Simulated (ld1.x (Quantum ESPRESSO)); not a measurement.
# Pseudopotential generation for Pm: ultrasoft, PBE

Aim: build the potential from the settings below, then test how well it stands in for the atom: other configurations, scattering, ghost states and the plane-wave cutoff that it needs.

The numbers are computed with ld1.x (Quantum ESPRESSO) 7.5 (PBE, scalar-relativistic, spin-unpolarised reference atom).

### Step 1. Settings

The settings as typed:

* element: promethium (Pm, Z = 61)
* type: ultrasoft
* frozen core: [Kr] 4d10
* valence charge: 15
* reference configuration: 4f5 5s2 5p6 5d1 6s1 6p0
* partial waves: 5s (bound): rcut 1.85, rcutus 2.00 bohr; 6s (bound): rcut 1.85, rcutus 2.00 bohr; 5p (bound): rcut 2.25, rcutus 2.85 bohr; 6p (bound, empty): rcut 2.25, rcutus 2.85 bohr; 5d (bound): rcut 3.05, rcutus 3.25 bohr; 5d channel at 0.65 Ry: rcut 3.05, rcutus 3.25 bohr; 4f (bound): rcut 0.90, rcutus 1.20 bohr; 4f channel at 1.2 Ry: rcut 0.90, rcutus 1.20 bohr
* local potential: all-electron potential smoothed inside 2.60 bohr (lloc = -2)
* core correction: a·sin(br)/r model core inside 0.55 bohr
* augmentation charge: built from norm-conserving waves at rcut, not smoothed further

The outer shells as boxes (Hund's rule for the drawing; the calculation is spin-unpolarised):

```
[Kr] core
4d [↑↓][↑↓][↑↓][↑↓][↑↓]
4f [↑ ][↑ ][↑ ][↑ ][↑ ][  ][  ]
5s [↑↓]
5p [↑↓][↑↓][↑↓]
5d [↑ ][  ][  ][  ][  ]
6s [↑ ]
6p [  ][  ][  ]
```

The nodes and maxima of the atom's own shells, from an earlier all-electron run, set the scale for the radii.

All-electron outer shells of the reference configuration (PBE, scalar-relativistic, ld1.x):

| shell | level (eV) | outermost node (bohr) | outermost maximum (bohr) |
| --- | --- | --- | --- |
| 4p | -235.69 | 0.31 | 0.58 |
| 4d | -121.73 | 0.29 | 0.60 |
| 5s | -40.72 | 0.70 | 1.29 |
| 5p | -21.60 | 0.75 | 1.48 |
| 6s | -3.15 | 1.74 | 3.82 |
| 5d | -1.20 | 0.86 | 2.29 |
| 4f | -1.10 | – | 0.64 |
| 6p | -1.04 | 2.12 | 5.28 |

### Step 2. The generation run

File Pm.in:

```
 &input
   title='Pm', zed=61., rel=1, dft='PBE', iswitch=3,
   config='[Xe] 4f5 5d1 6s1 6p0',
   nld=4, rlderiv=3.55, eminld=-5.0, emaxld=5.0, deld=0.02
 /
 &inputp
   pseudotype=3, tm=.true., lloc=-2, rcloc=2.60,
   nlcc=.true., rcore=0.55,
   file_pseudopw='Pm.UPF', file_wfcaegen='ae.wfc', file_wfcncgen='nc.wfc', file_beta='beta', file_chi='chi', file_wfcusgen='us.wfc'
 /
8
5S  1  0   2.00   0.00  1.85  2.00  0.0
6S  2  0   1.00   0.00  1.85  2.00  0.0
5P  2  1   6.00   0.00  2.25  2.85  0.0
6P  3  1   0.00   0.00  2.25  2.85  0.0
5D  3  2   1.00   0.00  3.05  3.25  0.0
5D  3  2   0.00   0.65  3.05  3.25  0.0
4F  4  3   5.00   0.00  0.90  1.20  0.0
4F  4  3   0.00   1.20  0.90  1.20  0.0
 &test
   configts(1)='4f5 5s2 5p6 5d1 6s1 6p0'
 /
```

Run with:

```sh
$ ld1.x < Pm.in > Pm.out
```

The output, Pm.out (without the banner and most projector matrices):

```text
     Program LD1 v.7.5
     --------------------------- All-electron run ----------------------------

     Pm
     scalar relativistic calculation

     atomic number is 61.00
     dft =PBE   lsd =0 sic =0 latt =0  beta=0.20 tr2=1.0E-14
     Exchange-correlation= PBE
                           (   1   4   3   4   0   0   0)
     mesh =1259 r(mesh) = 100.89962 a.u. xmin = -7.00 dx = 0.01250
     1 Ry =  13.60569312 eV, c = 137.03599908

     n l     nl                  e(Ry)          e(Ha)          e(eV)
     1 0     1S 1( 2.00)     -3309.1691     -1654.5846    -45023.5399
     2 0     2S 1( 2.00)      -537.9630      -268.9815     -7319.3592
     2 1     2P 1( 6.00)      -480.3805      -240.1903     -6535.9097
     3 0     3S 1( 2.00)      -117.2566       -58.6283     -1595.3578
     3 1     3P 1( 6.00)       -99.1787       -49.5893     -1349.3949
     4 0     4S 1( 2.00)       -23.2549       -11.6274      -316.3990
     4 1     4P 1( 6.00)       -17.3231        -8.6615      -235.6924
     3 2     3D 1(10.00)       -74.4125       -37.2063     -1012.4341
     5 0     5S 1( 2.00)        -2.9931        -1.4966       -40.7237
     5 1     5P 1( 6.00)        -1.5876        -0.7938       -21.5999
     4 2     4D 1(10.00)        -8.9472        -4.4736      -121.7322
     4 3     4F 1( 5.00)        -0.0812        -0.0406        -1.1049
     5 2     5D 1( 1.00)        -0.0885        -0.0443        -1.2042
     6 0     6S 1( 1.00)        -0.2318        -0.1159        -3.1543
     6 1     6P 1( 0.00)        -0.0768        -0.0384        -1.0450

     final scf error:  3.1E-15 reached in  31 iterations

     Etot =  -20041.002962 Ry,  -10020.501481 Ha, -272671.736179 eV

     Ekin =   21377.128892 Ry,   10688.564446 Ha,  290850.655562 eV
     Encl =  -48735.600098 Ry,  -24367.800049 Ha, -663081.619098 eV
     Eh   =    7774.809655 Ry,    3887.404828 Ha,  105781.674257 eV
     Exc  =    -457.341412 Ry,    -228.670706 Ha,   -6222.446899 eV

     normalization and overlap integrals

     s(1S/1S) =  1.000000  <r> =   0.0232  <r2> =    0.0007  r(max) =   0.0148
     s(2S/2S) =  1.000000  <r> =   0.0990  <r2> =    0.0116  r(max) =   0.0843
     s(2P/2P) =  1.000000  <r> =   0.0871  <r2> =    0.0093  r(max) =   0.0673
     s(3S/3S) =  1.000000  <r> =   0.2605  <r2> =    0.0775  r(max) =   0.2379
     s(3P/3P) =  1.000000  <r> =   0.2588  <r2> =    0.0776  r(max) =   0.2350
     s(4S/4S) =  1.000000  <r> =   0.5928  <r2> =    0.3965  r(max) =   0.5497
     s(4P/4P) =  1.000000  <r> =   0.6277  <r2> =    0.4480  r(max) =   0.5779
     s(3D/3D) =  1.000000  <r> =   0.2362  <r2> =    0.0657  r(max) =   0.1924
     s(5S/5S) =  1.000000  <r> =   1.4429  <r2> =    2.3445  r(max) =   1.2861
     s(5P/5P) =  1.000000  <r> =   1.7022  <r2> =    3.3011  r(max) =   1.4757
     s(4D/4D) =  1.000000  <r> =   0.6880  <r2> =    0.5494  r(max) =   0.6000
     s(4F/4F) =  1.000004  <r> =   1.0875  <r2> =    1.7407  r(max) =   0.6387
     s(5D/5D) =  1.000000  <r> =   3.6986  <r2> =   17.6978  r(max) =   2.2856
     s(6S/6S) =  1.000000  <r> =   4.5397  <r2> =   23.5350  r(max) =   3.8157
     s(6P/6P) =  1.000000  <r> =   6.5752  <r2> =   50.0432  r(max) =   5.2811

     ------------------------ End of All-electron run ------------------------

     --------------------- Generating US pseudopotential ---------------------

      Generating local potential from pseudized AE potential:
      Matching radius rcloc =   2.6000
      Enforcing V''(0)=0 (lloc=-2)

      Local pseudo, rcloc= 2.622 Estimated cut-off energy=     4.74 Ry

      Computing core charge for nlcc:

       r > 0.56 : true rho core
       r < 0.56 : rho core = a sin(br)/r    a=  73.94  b=   3.63

      Integrated core pseudo-charge :  21.97

      Wfc   5S  rcut= 1.848  Using Troullier-Martins method
      Wfc-us  5S rcutus= 1.992  Estimated cut-off energy=    13.32 Ry

      Wfc   6S  rcut= 1.848  Using Troullier-Martins method
      Wfc-us  6S rcutus= 1.992  Estimated cut-off energy=    24.91 Ry

      Wfc   5P  rcut= 2.257  Using Troullier-Martins method
      Wfc-us  5P rcutus= 2.827  Estimated cut-off energy=    10.76 Ry

      Wfc   6P  rcut= 2.257  Using Troullier-Martins method
      Wfc-us  6P rcutus= 2.827  Estimated cut-off energy=    20.01 Ry

      Wfc   5D  rcut= 3.047  Using Troullier-Martins method
      Wfc-us  5D rcutus= 3.284  Estimated cut-off energy=    10.51 Ry

      Wfc   5D  rcut= 3.047  Using Troullier-Martins method
      Wfc-us  5D rcutus= 3.284  Estimated cut-off energy=    16.91 Ry

      Wfc   4F  rcut= 0.895  Using Troullier-Martins method
      Wfc-us  4F rcutus= 1.208  Estimated cut-off energy=   107.43 Ry

      Wfc   4F  rcut= 0.895  Using Troullier-Martins method
      Wfc-us  4F rcutus= 1.208  Estimated cut-off energy=   119.19 Ry

     ------------------- End of pseudopotential generation -------------------

     [... the all-electron block is printed once more ...]


     Computing logarithmic derivative in   3.56226
     Computing logarithmic derivative in   3.56226
     Computing the partial wave expansion
     R is outside the sphere for l=    0 j= 0.00
     R is outside the sphere for l=    0 j= 0.00
     R is outside the sphere for l=    1 j= 0.00
     R is outside the sphere for l=    1 j= 0.00
     R is outside the sphere for l=    2 j= 0.00
     R is outside the sphere for l=    2 j= 0.00
     R is outside the sphere for l=    3 j= 0.00
     R is outside the sphere for l=    3 j= 0.00

     ---------------------- Testing the pseudopotential ----------------------

     Pm
     scalar relativistic calculation

     atomic number is 61.00   valence charge is 15.00
     dft =PBE   lsd =0 sic =0 latt =0  beta=0.20 tr2=1.0E-14
     mesh =1259 r(mesh) = 100.89962 xmin = -7.00 dx = 0.01250

     n l     nl             e AE (Ry)        e PS (Ry)    De AE-PS (Ry)
     4 3     4F   1( 5.00)       -0.08121       -0.11746        0.03625  !
     1 0     5S   1( 2.00)       -2.99314       -3.02314        0.03000  !
     2 1     5P   1( 6.00)       -1.58756       -1.61672        0.02916  !
     3 2     5D   1( 1.00)       -0.08851       -0.10965        0.02114  !
     2 0     6S   1( 1.00)       -0.23184       -0.19655       -0.03529  !
     3 1     6P   1( 0.00)       -0.07681       -0.07177       -0.00504  !

     eps = 6.9E-15  iter = 20

     Etot =  -20041.002962 Ry,  -10020.501481 Ha, -272671.736179 eV
     Etotps =  -204.705257 Ry,    -102.352628 Ha,   -2785.156902 eV

     Ekin =      60.729272 Ry,      30.364636 Ha,     826.263839 eV
     Encl =    -255.951688 Ry,    -127.975844 Ha,   -3482.400116 eV
     Ehrt =     123.857367 Ry,      61.928683 Ha,    1685.165325 eV
     Ecxc =     -91.702545 Ry,     -45.851273 Ha,   -1247.676688 eV
     (Ecc =     -67.167486 Ry,     -33.583743 Ha,    -913.860201 eV)
     Epseu=     -41.637663 Ry,     -20.818831 Ha,    -566.509264 eV

     ---------------------- End of pseudopotential test ----------------------
```

It took 2.5 s on 1 thread, shared host. (Generation and the later configuration tests together.)

Partial waves on a coarse radial grid (AE all-electron, PS pseudo):

| r (bohr) | 5d AE | 5d PS | 6p AE | 6p PS |
| --- | --- | --- | --- | --- |
| 0.163 | 0.1339 | 0.0007 | -0.0578 | -0.0187 |
| 0.325 | -0.0727 | 0.0056 | 0.0244 | -0.0707 |
| 0.488 | -0.2093 | 0.0182 | 0.0937 | -0.1460 |
| 0.650 | -0.1676 | 0.0409 | 0.0465 | -0.2289 |
| 0.813 | -0.0402 | 0.0752 | -0.0392 | -0.3042 |
| 0.975 | 0.1013 | 0.1201 | -0.1104 | -0.3572 |
| 1.138 | 0.2277 | 0.1743 | -0.1518 | -0.3791 |
| 1.300 | 0.3283 | 0.2339 | -0.1638 | -0.3670 |
| 1.463 | 0.4041 | 0.2957 | -0.1528 | -0.3239 |
| 1.625 | 0.4574 | 0.3549 | -0.1258 | -0.2586 |
| 1.788 | 0.4929 | 0.4082 | -0.0885 | -0.1809 |
| 1.950 | 0.5142 | 0.4520 | -0.0458 | -0.1021 |
| 2.113 | 0.5251 | 0.4848 | -0.0006 | -0.0290 |
| 2.275 | 0.5281 | 0.5057 | 0.0445 | 0.0334 |
| 2.438 | 0.5256 | 0.5156 | 0.0885 | 0.0858 |
| 2.600 | 0.5192 | 0.5162 | 0.1300 | 0.1297 |
| 2.763 | 0.5100 | 0.5099 | 0.1690 | 0.1690 |
| 2.925 | 0.4990 | 0.4995 | 0.2048 | 0.2048 |
| 3.088 | 0.4868 | 0.4870 | 0.2378 | 0.2378 |
| 3.250 | 0.4739 | 0.4739 | 0.2675 | 0.2675 |
| 3.413 | 0.4606 | 0.4606 | 0.2944 | 0.2944 |
| 3.575 | 0.4472 | 0.4472 | 0.3183 | 0.3183 |
| 3.738 | 0.4337 | 0.4337 | 0.3396 | 0.3396 |
| 3.900 | 0.4203 | 0.4203 | 0.3582 | 0.3582 |
| 4.063 | 0.4069 | 0.4069 | 0.3743 | 0.3743 |
| 4.225 | 0.3937 | 0.3937 | 0.3879 | 0.3879 |

(Part 1 of 2 ends here.)
